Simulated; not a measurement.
# Nb3Te8Mo: further runs on a relaxed guess

Aim: for this structure of Nb3Te8Mo, see whether it has a gap, which orbitals make up the states near it and how charge is shared, tighten the relaxation and test it by its phonons.

Program: an electronic-structure code. Level of theory: DFT PBE, scalar-relativistic, plane waves, PAW. These are calculated values, not measurements.

1 further run of the same task is left out (it didn't finish). Runs told in other sessions of the task aren't counted.

## 1. The starting structure

Symmetry: P-3m1, No. 164, trigonal system. Conventional cell: a = 3.646 Å, b = 3.646 Å, c = 29.927 Å, α = 90.00°, β = 90.00°, γ = 120.00°. Nb (site symmetry 3m) is surrounded by 6 Te at 2.81 Å. Around Nb (site symmetry -3m) lie 6 Te at 2.81 Å. Te (site symmetry 3m) is surrounded by 3 Mo at 2.77 Å. Te (site symmetry 3m) has 3 Nb at 2.81 Å in its first shell of neighbours. Mo (site symmetry -3m) is surrounded by 6 Te at 2.77 Å.

As a file:

```
CELL_PARAMETERS angstrom
3.64597 0.00000 0.00000
-1.82299 3.15750 0.00000
0.00000 0.00000 29.92668
ATOMIC_POSITIONS crystal
Nb 0.00000 0.00000 0.74804
Nb 0.00000 0.00000 0.25196
Nb 0.00000 0.00000 0.50000
Te 0.66667 0.33333 0.94007
Te 0.66667 0.33333 0.18967
Te 0.66667 0.33333 0.43787
Te 0.66667 0.33333 0.68603
Te 0.33333 0.66667 0.81033
Te 0.33333 0.66667 0.05993
Te 0.33333 0.66667 0.31397
Te 0.33333 0.66667 0.56213
Mo 0.00000 0.00000 0.00000
```

It is the end of an earlier relaxation with the same method, from a generated guess; it is a trial structure. At a tolerance of 0.05 Å it has space group P-3m1 (No. 164); it has 28.71 Å³/atom, an uncorrected energy of -0.34 eV/atom over the elements.

## 2. Bands, states and charges

Contents of input.yaml:

```yaml
crystal:
  lattice:
    - [3.645972604, 0.0, 0.0]
    - [-1.822986302, 3.1575048966, 0.0]
    - [0.0, 0.0, 29.9266757]
  atoms:
    - { symbol: Nb, position: [0.0, 0.0, 0.748035] }
    - { symbol: Nb, position: [0.0, 0.0, 0.251965] }
    - { symbol: Nb, position: [0.0, 0.0, 0.5] }
    - { symbol: Te, position: [0.6666666667, 0.3333333333, 0.940067] }
    - { symbol: Te, position: [0.6666666667, 0.3333333333, 0.189672] }
    - { symbol: Te, position: [0.6666666667, 0.3333333333, 0.437869] }
    - { symbol: Te, position: [0.6666666667, 0.3333333333, 0.686033] }
    - { symbol: Te, position: [0.3333333333, 0.6666666667, 0.810328] }
    - { symbol: Te, position: [0.3333333333, 0.6666666667, 0.059933] }
    - { symbol: Te, position: [0.3333333333, 0.6666666667, 0.313967] }
    - { symbol: Te, position: [0.3333333333, 0.6666666667, 0.562131] }
    - { symbol: Mo, position: [0.0, 0.0, 0.0] }
basis:
  ecutwfc: 420
kpoints:
  mp_grid: { grid: [12, 12, 2] }
  band_path:
    path:
      - [[0.0, 0.0, 0.0], [0.5, 0.0, 0.0], [0.33333333, 0.33333333, 0.0], [0.0, 0.0, 0.0], [0.0, 0.0, 0.5], [0.5, 0.0, 0.5], [0.33333333, 0.33333333, 0.5], [0.0, 0.0, 0.5]]
      - [[0.5, 0.0, 0.5], [0.5, 0.0, 0.0]]
      - [[0.33333333, 0.33333333, 0.5], [0.33333333, 0.33333333, 0.0]]
    npoints: 10
hamiltonian:
  xc: pbe
scf:
  occupations: { method: gaussian, width: 0.1 }
  n_extra_bands: 30
output:
  forces: true
  stress: true
  eigenvalues: true
  populations: true
  dos: { projected: true, de: 0.02, nscf_kmesh: { grid: [15, 15, 3] } }
  bader: false
  write_density: true
  write_potential: true
  elf: true
  volumetric_format: npy
```

On the command line:

```console
$ dft run input.yaml --threads 4 --pin off --max-ram 8192MiB --backend cpu --events-out ev --progress --plain --runs-dir out
```

Output:

```text
Warning: RAYON_NUM_THREADS=4 ignored (pool sized by the plan → 4); use --threads N
scf.n_extra_bands = 30 over 91 filled bands (N_el = 181.0): the run solves 121 bands
Engine: dft, aarch64-unknown-linux-gnu
Pseudopotentials: kind: paw
Pseudopotential: Nb, paw, valence charge 13, recommended cutoff 420 eV (normal), Nb.paw
Pseudopotential: Te, paw, valence charge 16, recommended cutoff 420 eV (normal), Te.paw
Pseudopotential: Mo, paw, valence charge 14, recommended cutoff 420 eV (normal), Mo.paw
Functional definition: PBE
  parameter kappa = 0.804
  parameter beta = 0.06672455060314922
  exchange = pbe_x(kappa = kappa, mu = beta*pi^2/3)
  correlation = pbe_c(beta = beta)
Crystal: 12 atoms, lattice volume = 344.521 Å³
Basis set: ecut = 420 eV, 6641 PW (Γ), exchange–correlation on 50×50×432 points (8 copies of the dense FFT grid, shifted against one another)
Bands: 121, of which v1, the nominal top of the filled ones, is band 91 counted from 1 (90 counted from 0)
Symmetry: 12 space group operations
Space group: P-3m1 (ITA 164), of the structure as read, at distance tolerance 7.0e-5 Å
k-points: 38 of 288
Non-local potential: Nb, projectors of the file, l = 0: 3, l = 1: 2, l = 2: 2, l = 3: 1
Non-local potential: Te, projectors of the file, l = 0: 2, l = 1: 2, l = 2: 2, l = 3: 2
Non-local potential: Mo, projectors of the file, l = 0: 3, l = 1: 2, l = 2: 2, l = 3: 1
PAW form: soft (Blöchl's): semilocal exchange-correlation on the pseudo side does not see the compensation charge
PAW one-centre angular grid: Nb, 590 points (default); XC on 64 Gauss nodes
PAW one-centre angular grid: Te, 590 points (default); XC on 64 Gauss nodes
PAW one-centre angular grid: Mo, 590 points (default); XC on 64 Gauss nodes
Initial density: superposition of atomic densities (neutral atoms: chi_scale 0, normalization atom), corrected by the library's trained network
Initial wavefunctions: pseudopotential atomic-orbital guess
Functional: x = pbe(κ = 0.804, μ = 0.2195149727645171), c = pbe(β = 0.06672455060314922)
SCF iter   1: F=—  HF=-74456.595981 eV  |F-HF|=—  |Δ(HF+E_count)|=         —  Δρ=2.97e-3  dr2=8.23e-2  ethr=1.77e-3  ⟨swp⟩=6.0  Hψ=17592  notcnv=0  defer=293
preconditioner: auto → LDOS  [metal: Δε(μ)=0.005 eV  Ē_g=8.464 eV  σ=0.100 eV  W_gap=0.03  n_scr=100 (ndim 8)  ℏωp=16.6 eV  f_vac=0.070  D(μ)=8.33/eV (n_scr^D=60)  β→1.0]
SCF iter   2: F=—  HF=-74456.592409 eV  |F-HF|=—  |Δ(HF+E_count)|=   3.57e-3  Δρ=1.48e-3  dr2=2.20e-2  ethr=4.55e-5  ⟨swp⟩=2.0  Hψ=6552  notcnv=0  defer=395
SCF iter   3: F=—  HF=-74456.591003 eV  |F-HF|=—  |Δ(HF+E_count)|=   1.41e-3  Δρ=6.71e-4  dr2=5.06e-3  ethr=1.22e-5  ⟨swp⟩=2.0  Hψ=4876  notcnv=0  defer=395
SCF iter   4: F=—  HF=-74456.590534 eV  |F-HF|=—  |Δ(HF+E_count)|=   4.69e-4  Δρ=1.49e-4  dr2=1.47e-4  ethr=2.79e-6  ⟨swp⟩=2.0  Hψ=4612  notcnv=0  defer=395
SCF iter   5: F=—  HF=-74456.590516 eV  |F-HF|=—  |Δ(HF+E_count)|=   1.80e-5  Δρ=5.20e-5  dr2=2.79e-5  ethr=8.11e-8  ⟨swp⟩=2.0  Hψ=4975  notcnv=0  defer=395
SCF iter   6: F=—  HF=-74456.590695 eV  |F-HF|=—  |Δ(HF+E_count)|=   1.80e-4  Δρ=1.28e-5  dr2=7.00e-7  ethr=1.54e-8  ⟨swp⟩=2.0  Hψ=4804  notcnv=0  defer=395
SCF iter   7: F=—  HF=-74456.590695 eV  |F-HF|=—  |Δ(HF+E_count)|=   3.91e-8  Δρ=5.20e-6  dr2=2.18e-7  ethr=5.52e-11  ⟨swp⟩=17.5  Hψ=38026  notcnv=0
SCF iter   8: F=-74456.590695 eV  HF=-74456.590695 eV  |F-HF|=2.04e-8  |Δ(HF+E_count)|=   2.14e-9  Δρ=1.52e-6  dr2=2.39e-8  ethr=5.52e-11  ⟨swp⟩=8.0  Hψ=23730  notcnv=0
SCF 1 converged in 8 iterations: F = -74456.590695 eV  dr2 = 2.39e-8
NSCF: frozen V_eff on 93 k-points
NSCF: frozen V_eff on 73 k-points
SCF converged after 8 iterations
Free energy (F): -74456.590695 eV
Harris-Foulkes:  -74456.590695 eV  (|F-HF|=2.04e-8)
Internal energy: -74456.548588 eV  (E = F + TS)
E sigma→0 (E₀):  -74456.569642 eV
Entropy (-TS):   -0.042107 eV (-3.509 meV/atom)
Fermi energy:    10.593714 eV
--- Per-component energies (eV) ---
  E_band       = -2579.823781
  E_kinetic    = 3063.185571
  E_local      = -16199.198068  (includes V_loc(G=0)·N_el)
  E_nonlocal   = -1976.997656
  E_hartree    = 8870.070899
  E_xc         = -1701.947526
  E_vxc        = -1697.855017  (∫ρ·V_xc dr)
  E_paw        = -49722.617590  (= ΣΔE_a)
  E_vpaw       = -3509.098299  (= ΣTr[D̂ρ^β])
  E_aug_tail   = -0.001539  (compensation charges beyond the density's cutoff)
  E_ewald      = -16789.042678
  E_smearing   = -0.042107  (= −TS)
  E_closure    = -0.000000  (closes the sum)
  Σ components = -74456.590695   (vs F -74456.590695, Δ=0.00e0)
--- Forces (eV/Å), atoms counted from 1 ---
  atom   1  Nb     0.00000000     0.00000000     0.00266633
  atom   2  Nb    -0.00000000    -0.00000000    -0.00266633
  atom   3  Nb     0.00000000     0.00000000     0.00000000
  atom   4  Te    -0.00000000     0.00000000    -0.00196352
  atom   5  Te    -0.00000000     0.00000000    -0.00034335
  atom   6  Te     0.00000000     0.00000000    -0.00134941
  atom   7  Te     0.00000000     0.00000000    -0.00229090
  atom   8  Te     0.00000000    -0.00000000     0.00034335
  atom   9  Te     0.00000000    -0.00000000     0.00196352
  atom  10  Te     0.00000000    -0.00000000     0.00229090
  atom  11  Te     0.00000000    -0.00000000     0.00134941
  atom  12  Mo     0.00000000     0.00000000     0.00000000
  max |Σ_I F_I| component: 2.35e-18 eV/Å
--- Stress (GPa, compression-positive) ---
        0.003346      -0.000000       0.000000
       -0.000000       0.003346       0.000000
        0.000000       0.000000       0.016028
  P = ⅓ Tr σ = 0.0076 GPa (0.076 kbar)
--- Band table (eV; the first three rows and the last of 38) ---
  k-point 0: bands = ["-50.8185", "-44.7354", "-44.7091", "-44.7091", "-26.5531", "-26.5531", "-26.5433", "-26.5433", "-26.4815", "-26.4815", "-26.4753", "-26.4753", "-26.4492", "-26.4482", "-26.1307", "-26.1307", "-26.1283", "-26.1283", "-26.1103", "-26.1103", "-26.1103", "-26.1103", "-26.1007", "-26.1007", "-26.1007", "-26.1007", "-26.0855", "-26.0855", "-26.0848", "-26.0848", "-26.0669", "-26.0669", "-26.0669", "-26.0669", "-26.0669", "-26.0659", "-26.0540", "-26.0540", "-26.0540", "-26.0540", "-26.0484", "-26.0484", "-26.0343", "-26.0343", "-24.8879", "-24.8879", "-24.8430", "-20.7764", "-20.7722", "-20.7722", "-20.7486", "-20.7486", "-20.7468", "-20.7468", "-20.7468", "-20.7468", "-2.2714", "-1.9373", "-1.8713", "-1.8020", "-1.4311", "-1.1759", "-1.0760", "-0.9919", "5.1515", "5.4355", "5.5966", "6.0189", "7.6535", "7.8901", "7.8901", "8.4136", "8.4479", "8.6524", "8.6524", "8.6789", "8.6789", "8.6799", "8.6799", "9.4207", "9.7344", "9.7474", "9.7474", "10.2895", "10.5848", "10.7184", "10.7184", "10.7443", "10.7443", "10.7443", "10.7443", "10.7764", "11.4673", "11.4673", "11.7469", "11.7469", "11.7937", "11.7937", "11.8206", "11.8206", "13.8474", "13.8474", "14.3019", "14.3019", "14.3748", "14.3748", "14.4306", "14.4306", "15.5559", "15.9518", "16.0781", "16.1850", "16.2620", "16.5234", "16.5611", "17.6639", "18.2136", "18.6107", "18.6628", "18.6628", "18.7823"]
  k-point 1: bands = ["-50.8185", "-44.7354", "-44.7091", "-44.7091", "-26.5531", "-26.5531", "-26.5433", "-26.5433", "-26.4815", "-26.4815", "-26.4753", "-26.4753", "-26.4492", "-26.4482", "-26.1307", "-26.1307", "-26.1283", "-26.1283", "-26.1103", "-26.1103", "-26.1103", "-26.1103", "-26.1007", "-26.1007", "-26.1007", "-26.1007", "-26.0855", "-26.0855", "-26.0848", "-26.0848", "-26.0669", "-26.0669", "-26.0669", "-26.0669", "-26.0669", "-26.0659", "-26.0540", "-26.0540", "-26.0540", "-26.0540", "-26.0484", "-26.0484", "-26.0343", "-26.0343", "-24.8879", "-24.8879", "-24.8430", "-20.7764", "-20.7722", "-20.7722", "-20.7486", "-20.7486", "-20.7468", "-20.7468", "-20.7468", "-20.7468", "-2.2714", "-1.9408", "-1.8599", "-1.8111", "-1.4274", "-1.1853", "-1.0643", "-0.9968", "5.1831", "5.3276", "5.7562", "5.9233", "7.8901", "7.8901", "7.8915", "7.9049", "8.6524", "8.6524", "8.6789", "8.6789", "8.6799", "8.6799", "8.9831", "9.0574", "9.7474", "9.7474", "9.8821", "10.2483", "10.5883", "10.7184", "10.7184", "10.7443", "10.7443", "10.7443", "10.7443", "10.7777", "11.4673", "11.4673", "11.7461", "11.7461", "11.7959", "11.7959", "11.8191", "11.8191", "13.8475", "13.8475", "14.3000", "14.3000", "14.3788", "14.3788", "14.4285", "14.4285", "15.6275", "15.8296", "16.0706", "16.2213", "16.2636", "16.3040", "17.1372", "17.2054", "18.3576", "18.4619", "18.6628", "18.6628", "18.9201"]
  k-point 2: bands = ["-50.8182", "-44.7348", "-44.7085", "-44.7084", "-26.5524", "-26.5520", "-26.5441", "-26.5424", "-26.4821", "-26.4818", "-26.4763", "-26.4752", "-26.4489", "-26.4477", "-26.1305", "-26.1297", "-26.1286", "-26.1274", "-26.1103", "-26.1103", "-26.1094", "-26.1094", "-26.1007", "-26.1007", "-26.0998", "-26.0998", "-26.0860", "-26.0859", "-26.0851", "-26.0847", "-26.0673", "-26.0673", "-26.0670", "-26.0670", "-26.0664", "-26.0655", "-26.0543", "-26.0543", "-26.0541", "-26.0541", "-26.0480", "-26.0480", "-26.0339", "-26.0339", "-24.8945", "-24.8891", "-24.8398", "-20.7821", "-20.7743", "-20.7735", "-20.7567", "-20.7567", "-20.7489", "-20.7489", "-20.7457", "-20.7457", "-2.1830", "-1.8483", "-1.7832", "-1.7134", "-1.3783", "-1.1224", "-1.0241", "-0.9428", "5.2608", "5.5413", "5.7009", "6.1261", "7.3607", "7.7141", "7.9242", "8.0545", "8.2209", "8.5994", "8.6844", "8.7118", "8.7135", "8.8595", "8.9436", "9.4460", "9.6083", "9.6220", "9.7376", "10.1246", "10.2073", "10.2533", "10.4371", "10.4766", "10.5047", "10.5074", "10.6173", "10.7207", "11.2836", "11.5429", "11.6592", "11.7524", "11.8172", "11.9293", "11.9784", "12.0028", "13.3003", "13.7121", "13.8004", "13.8672", "13.9057", "14.1740", "14.2654", "14.3266", "15.8650", "16.3182", "16.4168", "16.6406", "16.7757", "16.9818", "17.0711", "18.0646", "18.1576", "18.3407", "18.5119", "18.6281", "18.7092"]
  k-point 37: bands = ["-50.8125", "-44.7242", "-44.6979", "-44.6979", "-26.5527", "-26.5368", "-26.5368", "-26.5355", "-26.4890", "-26.4890", "-26.4885", "-26.4772", "-26.4417", "-26.4417", "-26.1263", "-26.1210", "-26.1210", "-26.1205", "-26.1049", "-26.1049", "-26.1016", "-26.1016", "-26.0938", "-26.0938", "-26.0922", "-26.0922", "-26.0900", "-26.0900", "-26.0896", "-26.0864", "-26.0717", "-26.0717", "-26.0698", "-26.0698", "-26.0590", "-26.0590", "-26.0589", "-26.0589", "-26.0568", "-26.0568", "-26.0408", "-26.0408", "-26.0269", "-26.0269", "-24.9521", "-24.9521", "-24.7902", "-20.8724", "-20.8724", "-20.8472", "-20.8472", "-20.8468", "-20.8468", "-20.7277", "-20.7000", "-20.7000", "-0.2419", "-0.2419", "0.1088", "0.1088", "0.1232", "0.1232", "0.1412", "0.1412", "5.8612", "6.0165", "6.0165", "6.2307", "6.3138", "6.3646", "6.4178", "6.4178", "6.4334", "6.4334", "6.4566", "6.4566", "7.2304", "7.4703", "7.6170", "7.6170", "7.6200", "7.7038", "7.9630", "7.9630", "8.0053", "8.0053", "8.0313", "8.0313", "10.8415", "10.8415", "10.8548", "11.4692", "11.4692", "11.6552", "11.6552", "11.7818", "11.7818", "11.9540", "11.9819", "11.9837", "12.7744", "12.7744", "13.4367", "13.4367", "13.7774", "13.7774", "13.9864", "13.9864", "14.6510", "14.7532", "15.6452", "15.7621", "16.5897", "16.5897", "16.8438", "16.8438", "17.3678", "17.4330", "17.7045", "17.7045", "17.8304"]
--- Löwdin populations: 12 sites ---
  site symbol       q [e]
     0     Nb     12.9626
     1     Nb     12.9626
     2     Nb     12.9636
     3     Te     15.9087
     4     Te     15.9473
     5     Te     15.9332
     6     Te     15.9329
     7     Te     15.9473
     8     Te     15.9087
     9     Te     15.9329
    10     Te     15.9332
    11     Mo     13.9823
  spilling = 0.003783 (of n_electrons = 181.000000)
```

Wall time 2.5 min (4 threads of Arm Neoverse V1, shared host); peak memory 2.8 GiB.

Per atom:

```tsv
atom	Löwdin electrons
Nb1	12.96
Nb2	12.96
Nb3	12.96
Te4	15.91
Te5	15.95
Te6	15.93
Te7	15.93
Te8	15.95
Te9	15.91
Te10	15.93
Te11	15.93
Mo12	13.98
```

The Löwdin counts miss 0.68 of the 181 electrons, which the atomic orbitals do not span, so they are no charges.

bands.tsv at the labelled points (eV, zero at the Fermi level; the bands nearest the Fermi level):

```
point  band 86  band 87  band 88  band 89  band 90  band 91  band 92  band 93
    Γ     0.12     0.12     0.15     0.15     0.15     0.15     0.18     0.87
    M    -1.10    -0.96    -0.94    -0.89    -0.60    -0.53    -0.47     0.34
    K    -2.59    -2.56    -2.56     0.25     0.25     0.26     0.89     0.89
    Γ     0.12     0.12     0.15     0.15     0.15     0.15     0.18     0.87
    A     0.12     0.12     0.15     0.15     0.15     0.15     0.18     0.87
    L    -1.09    -0.96    -0.94    -0.88    -0.61    -0.52    -0.47     0.34
    H    -2.59    -2.56    -2.56     0.25     0.25     0.26     0.88     0.88
    A     0.12     0.12     0.15     0.15     0.15     0.15     0.18     0.87
    L    -1.09    -0.96    -0.94    -0.88    -0.61    -0.52    -0.47     0.34
    M    -1.10    -0.96    -0.94    -0.89    -0.60    -0.53    -0.47     0.34
    H    -2.59    -2.56    -2.56     0.25     0.25     0.26     0.88     0.88
    K    -2.59    -2.56    -2.56     0.25     0.25     0.26     0.89     0.89
```

Counts of states by energy window (eV from the Fermi level), total and by projection:

```
from  to  total  Nb 4d  Te 5p  Mo 4d
  -5  -4  10.35   1.44   7.40   0.60
  -4  -3  10.34   1.98   6.45   1.12
  -3  -2  13.23   3.19   8.12   1.22
  -2  -1   9.81   2.65   5.77   0.91
  -1   0   7.16   2.84   2.96   1.11
   0   1   8.03   2.66   2.56   2.52
   1   2  11.52   7.00   3.42   0.58
   2   3   7.92   2.81   3.00   1.02
   3   4   7.49   2.87   3.10   0.13
   4   5   2.91   0.19   0.37   0.06
   5   6   7.51   0.34   0.85   0.05
```

Below -5 eV lie 130 or so more states.

Density in a lattice plane of the grid's cell (edges 3.65 and 29.93 Å, at 0.000 of the third edge), which holds Nb and Mo.

Values in e/Å³, 12 rows by 6 columns:
```
0.04 0.07 0.18 0.26 0.18 0.07
0.04 0.08 0.18 0.27 0.18 0.08
4.44 3.27 0.25 0.14 0.25 3.27
0.05 0.09 0.21 0.31 0.21 0.09
0.05 0.08 0.20 0.29 0.20 0.08
4.20 3.37 0.26 0.14 0.26 3.37
0.05 0.08 0.20 0.29 0.20 0.08
0.05 0.09 0.21 0.31 0.21 0.09
4.44 3.27 0.25 0.14 0.25 3.27
0.04 0.08 0.18 0.27 0.18 0.08
0.04 0.07 0.18 0.26 0.18 0.07
6.30 3.77 0.28 0.15 0.28 3.77
```
Columns run along the first of these edges and rows up along the second, over one cell in 6 and 12 even steps from the bottom left corner. Atoms in the plane (fractional): Nb at (0.00, 0.75), Nb at (0.00, 0.25), Nb at (0.00, 0.50), Mo at (0.00, 0.00).

ELF in the same plane.

Values, 12 rows by 6 columns:
```
0.06 0.19 0.60 0.67 0.60 0.19
0.06 0.21 0.61 0.67 0.61 0.21
0.12 0.76 0.14 0.32 0.14 0.76
0.08 0.24 0.61 0.63 0.61 0.24
0.07 0.22 0.61 0.65 0.61 0.22
0.04 0.76 0.14 0.31 0.14 0.76
0.07 0.22 0.61 0.65 0.61 0.22
0.08 0.24 0.61 0.63 0.61 0.24
0.12 0.76 0.14 0.32 0.14 0.76
0.06 0.21 0.61 0.67 0.61 0.21
0.06 0.19 0.60 0.67 0.60 0.19
0.24 0.72 0.16 0.32 0.16 0.72
```
Columns run along the first of these edges and rows up along the second, over one cell in 6 and 12 even steps from the bottom left corner. Atoms in the plane (fractional): Nb at (0.00, 0.75), Nb at (0.00, 0.25), Nb at (0.00, 0.50), Mo at (0.00, 0.00).

Both are smooth fields of the valence electrons: close to the nuclei they are not physical.

The highest ELF values outside the cores: 0.83 beside Te, off the lines to its neighbours, 1.4 Å from Te; 0.64 on the Te–Nb line, 1.2 Å from Te; 0.61 on the Te–Mo line, 1.3 Å from Te.

## 3. Variant: ecutrho_ratio 12

Edit input.yaml of step 2 so:

```diff
@@ -20,10 +20,5 @@
   ecutwfc: 420
+  ecutrho_ratio: 12
 kpoints:
   mp_grid: { grid: [12, 12, 2] }
-  band_path:
-    path:
-      - [[0.0, 0.0, 0.0], [0.5, 0.0, 0.0], [0.33333333, 0.33333333, 0.0], [0.0, 0.0, 0.0], [0.0, 0.0, 0.5], [0.5, 0.0, 0.5], [0.33333333, 0.33333333, 0.5], [0.0, 0.0, 0.5]]
-      - [[0.5, 0.0, 0.5], [0.5, 0.0, 0.0]]
-      - [[0.33333333, 0.33333333, 0.5], [0.33333333, 0.33333333, 0.0]]
-    npoints: 10
 hamiltonian:
@@ -32,13 +27,5 @@
   occupations: { method: gaussian, width: 0.1 }
-  n_extra_bands: 30
 output:
   forces: true
+  eigenvalues: true
   stress: true
-  eigenvalues: true
-  populations: true
-  dos: { projected: true, de: 0.02, nscf_kmesh: { grid: [15, 15, 3] } }
-  bader: false
-  write_density: true
-  write_potential: true
-  elf: true
-  volumetric_format: npy
```

On the command line:

```console
$ dft run input.yaml --threads 4 --pin off --max-ram 8192MiB --backend cpu --events-out ev --progress --plain --runs-dir out
```

Output, cut to the lines that bear on the results:

```text
Warning: RAYON_NUM_THREADS=4 ignored (pool sized by the plan → 4); use --threads N
[...]
Pseudopotentials: kind: paw
Pseudopotential: Nb, paw, valence charge 13, recommended cutoff 420 eV (normal), Nb.paw
Pseudopotential: Te, paw, valence charge 16, recommended cutoff 420 eV (normal), Te.paw
Pseudopotential: Mo, paw, valence charge 14, recommended cutoff 420 eV (normal), Mo.paw
Functional definition: PBE
[...]
Crystal: 12 atoms, lattice volume = 344.521 Å³
[...]
  atom   5  Te     0.00000000     0.00000000    -0.00034492
  atom   6  Te     0.00000000     0.00000000    -0.00134925
  atom   7  Te    -0.00000000     0.00000000    -0.00229320
  atom   8  Te    -0.00000000    -0.00000000     0.00034492
[...]
--- Stress (GPa, compression-positive) ---
        0.003351      -0.000000       0.000000
       -0.000000       0.003351       0.000000
        0.000000       0.000000       0.016029
  P = ⅓ Tr σ = 0.0076 GPa (0.076 kbar)
--- Band table (eV; the first three rows and the last of 38) ---
[...]
```

Run time: 26 s. Hardware: 4 threads of Arm Neoverse V1, shared host; peak memory 2.3 GiB.

```tsv
run	ending	energy change	pressure (GPa)	gap (eV)	force (eV/Å)	cycles	time
step 2	converged	0	0.0	0.00	0.00	8	2.5 min
variant	converged	0.0 meV/atom	0.0	0.00	0.00	8	26 s
```

Changing the numerical grids hardly moves the energy: 0.0 meV/atom.

[end of part 1 of 3]
